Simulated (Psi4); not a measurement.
# Si2NH6Cl (SMILES N[SiH]([SiH3])Cl): revPBE/6-31G(d) (spherical functions)

Aim: the vertical singlet–triplet gap of Si2NH6Cl at revPBE/6-31G* (spherical functions), from 2 runs. 

Program for the calculation: Psi4 1.11.

## (1) The structure to begin with

Si2NH6Cl has 10 atoms, charge 0, and is taken as a singlet. SMILES: `N[SiH]([SiH3])Cl`. The coordinates come from a PBE0-D4/def2-TZVP relaxation. This is one conformer, not always the lowest.

Bond lengths: N1–Si2 1.706 Å, Si2–Si3 2.336 Å, Si2–Cl4 2.083 Å, N1–H5 1.008 Å, N1–H6 1.008 Å, Si2–H7 1.482 Å, Si3–H8 1.486 Å, Si3–H9 1.489 Å, Si3–H10 1.488 Å. Some angles: N1–Si2–Si3 109.4°, N1–Si2–Cl4 114.5°, Si3–Si2–Cl4 106.1°, N1–Si2–H7 107.1°, Si3–Si2–H7 114.7°, Cl4–Si2–H7 105.1°, Si2–N1–H5 120.5°, Si2–N1–H6 120.3°, Si2–Si3–H8 110.2°, Si2–Si3–H9 108.8°.

## (2) The energy at revPBE/6-31G(d) (spherical functions)

clh6nsi2.in

```
memory 2200 MB

molecule geom {
  N     -0.94561895     3.09990673    -0.90064347
  Si    -0.16761871     0.04610932    -1.57735440
  Si     1.28123431    -1.94792969     2.08550175
  Cl    -3.15508674    -2.14635093    -2.90715467
  H     -2.01595983     3.50978833     0.61964120
  H     -1.24268390     4.35071646    -2.30641074
  H      1.68015550     0.11338357    -3.68156444
  H      1.64821913    -4.69143408     1.61590481
  H     -0.63513695    -1.61344817     4.11865809
  H      3.70934341    -0.81749552     2.93928001
  units bohr
  symmetry c1
  no_reorient
  no_com
}

set globals {
  basis                6-31G*
  puream               true
  e_convergence        1e-09
  d_convergence        1e-08
  scf_type             pk
  dft_radial_points    99
  dft_spherical_points 590
}

E, wfn = energy('revpbe', return_wfn=True)
oeprop(wfn, 'MULLIKEN_CHARGES', 'LOWDIN_CHARGES', 'DIPOLE', title='REVPBE')
print_variables()
```

Launch:

```
$ psi4 -n 1 clh6nsi2.in clh6nsi2.out
```

clh6nsi2.out, cut to the lines that bear on the results:

```text
[...]
  Running in c1 symmetry.
[...]
  Nuclear repulsion =  274.285791812943842
[...]
  Multiplicity = 1
[...]
  Nalpha       = 29
  Nbeta        = 29
[...]
    Number of basis functions: 80
[...]
   @RKS iter   1: -1096.99493467289221   -4.14405e-02   1.02725e-02 DIIS/ADIIS
[...]
   @RKS iter  12: -1097.32349877743241   -2.72848e-12   7.82592e-09 DIIS
[...]
    Orbital Energies [Eh]
    ---------------------
    Doubly Occupied:
       1A   -100.650861     2A    -65.455394     3A    -65.408384
       4A    -14.007161     5A     -9.155516     6A     -6.971628
       7A     -6.965138     8A     -6.964862     9A     -5.088097
      10A     -5.051622    11A     -3.495529    12A     -3.492915
      13A     -3.491995    14A     -3.456416    15A     -3.456338
      16A     -3.456239    17A     -0.793080    18A     -0.735571
      19A     -0.510991    20A     -0.467561    21A     -0.454942
      22A     -0.374453    23A     -0.340089    24A     -0.314448
      25A     -0.312033    26A     -0.300320    27A     -0.273611
      28A     -0.246743    29A     -0.232505
[...]
  @RKS Final Energy: -1097.32349877743241
   => Energetics <=
    Nuclear Repulsion Energy =            274.2857918129438417
    One-Electron Energy =               -2062.9634460411480177
    Two-Electron Energy =                 770.4448014253625843
    DFT Exchange-Correlation Energy =     -79.0906459745909558
    Empirical Dispersion Energy =           0.0000000000000000
    VV10 Nonlocal Energy =                  0.0000000000000000
    Total Energy =                      -1097.3234987774324054
[...]
 Multipole Moments:
 ------------------------------------------------------------------------------------
     Multipole            Electronic (a.u.)      Nuclear  (a.u.)        Total (a.u.)
 ------------------------------------------------------------------------------------
 L = 1.  Multiply by 2.5417464519 to convert [e a0] to [Debye]
 Dipole X            :         41.6458934          -41.5212515            0.1246419
 Dipole Y            :         41.4359403          -40.5625933            0.8733471
 Dipole Z            :         45.5727544          -45.3065619            0.2661925
 Magnitude           :                                                    0.9214820
[...]
  Mulliken Charges: (a.u.)
   Center  Symbol    Alpha    Beta     Spin     Total
       1     N     3.90742  3.90742  0.00000 -0.81484
       2    SI     6.77345  6.77345  0.00000  0.45309
       3    SI     6.96972  6.96972  0.00000  0.06056
       4    CL     8.62952  8.62952  0.00000 -0.25904
       5     H     0.32974  0.32974  0.00000  0.34053
       6     H     0.32791  0.32791  0.00000  0.34418
       7     H     0.52021  0.52021  0.00000 -0.04042
       8     H     0.51156  0.51156  0.00000 -0.02312
       9     H     0.51503  0.51503  0.00000 -0.03006
      10     H     0.51543  0.51543  0.00000 -0.03086
[...]
```

Wall time 13 s (1 thread of Intel Xeon 6975P-C (Granite Rapids), shared host); peak memory 1.3 GiB.

## (3) The triplet: energy and gradient at U-revPBE/6-31G(d) (spherical functions)

job.json

```json
{
  "schema_name": "qcschema_input",
  "schema_version": 1,
  "molecule": {
    "schema_name": "qcschema_molecule",
    "schema_version": 2,
    "symbols": ["N", "Si", "Si", "Cl", "H", "H", "H", "H", "H", "H"],
    "geometry": [-0.94561895, 3.09990673, -0.90064347, -0.16761871, 0.04610932, -1.5773544, 1.28123431, -1.94792969, 2.08550175, -3.15508674, -2.14635093, -2.90715467, -2.01595983, 3.50978833, 0.6196412, -1.2426839, 4.35071646, -2.30641074, 1.6801555, 0.11338357, -3.68156444, 1.64821913, -4.69143408, 1.61590481, -0.63513695, -1.61344817, 4.11865809, 3.70934341, -0.81749552, 2.93928001],
    "molecular_charge": 0,
    "molecular_multiplicity": 3,
    "fix_symmetry": "c1",
    "fix_com": true,
    "fix_orientation": true
  },
  "driver": "gradient",
  "model": {
    "method": "revpbe",
    "basis": "6-31G*"
  },
  "keywords": {
    "reference": "uks",
    "puream": true,
    "e_convergence": 1e-09,
    "d_convergence": 1e-08,
    "scf_type": "pk",
    "dft_radial_points": 99,
    "dft_spherical_points": 590,
    "maxiter": 100,
    "scf_properties": ["MULLIKEN_CHARGES", "DIPOLE", "QUADRUPOLE"]
  }
}
```

Launch:

```
$ psi4 --qcschema job.json -n 1 --memory 2200MB
```

stdout, cut to the lines that bear on the results:

```text
[...]
  Running in c1 symmetry.
[...]
  Nuclear repulsion =  274.285791812943842
[...]
  Multiplicity = 3
[...]
  Nalpha       = 30
  Nbeta        = 28
[...]
    Number of basis functions: 80
[...]
   @UKS iter   1: -1096.64145030943996    3.12044e-01   1.12807e-02 ADIIS/DIIS
[...]
   @UKS iter  22: -1097.11284015597471   -2.04636e-12   5.16896e-09 DIIS
[...]
   @S^2 Observed:                2.002777097E+00
[...]
  @UKS Final Energy: -1097.11284015597471
   => Energetics <=
    Nuclear Repulsion Energy =            274.2857918129438417
    One-Electron Energy =               -2061.6206658186083587
    Two-Electron Energy =                 769.2381461821539688
    DFT Exchange-Correlation Energy =     -79.0161123324642745
    Empirical Dispersion Energy =           0.0000000000000000
    VV10 Nonlocal Energy =                  0.0000000000000000
    Total Energy =                      -1097.1128401559747090
  UHF NO Occupations:
  HONO-2 :   28  A 1.9992757
  HONO-1 :   29  A 1.0000000
[...]
  -Total Gradient:
     Atom            X                  Y                   Z
    ------   -----------------  -----------------  -----------------
       1        0.005435593576    -0.016805416879    -0.007928048107
       2       -0.020171430241     0.033422038342     0.005178523714
       3       -0.003103554716    -0.006338250991     0.004381588837
       4        0.008250891160     0.011143511132     0.000012707316
       5        0.012366756022    -0.000071236873    -0.017594517641
       6       -0.009879984331    -0.026439984736     0.021752073418
       7        0.000139001793    -0.007100625141     0.009975333861
       8        0.004304761412     0.012709928174    -0.001184659307
       9        0.005900579182     0.006784926750    -0.015391654588
      10       -0.003239690561    -0.007304052990     0.000791156915
[...]
```

It took 33 s on 1 thread of Intel Xeon 6975P-C (Granite Rapids), shared host; peak memory 1.3 GiB.

## (4) Results

At revPBE/6-31G* (spherical functions):

| quantity | value |
| --- | --- |
| singlet: total energy | -1097.32350 Eh |
| singlet: dipole moment | 2.34 D |
| singlet: HOMO energy | -6.33 eV |
| singlet: LUMO energy | -0.55 eV |
| singlet: HOMO–LUMO gap | 5.78 eV |
| triplet: total energy | -1097.11284 Eh |
| triplet: dipole moment | 2.32 D |
| triplet: HOMO energy (highest over α and β) | -1.19 eV |
| triplet: ⟨S²⟩ | 2.003 |
| triplet: largest force on an atom | 2.025 eV/Å |
| vertical energy of the triplet above the singlet | 5.732 eV |

At this shape the triplet lies 5.73 eV (553 kJ/mol) above the singlet. Mulliken charges (singlet) run from -0.81 on N1 to +0.45 on Si2.
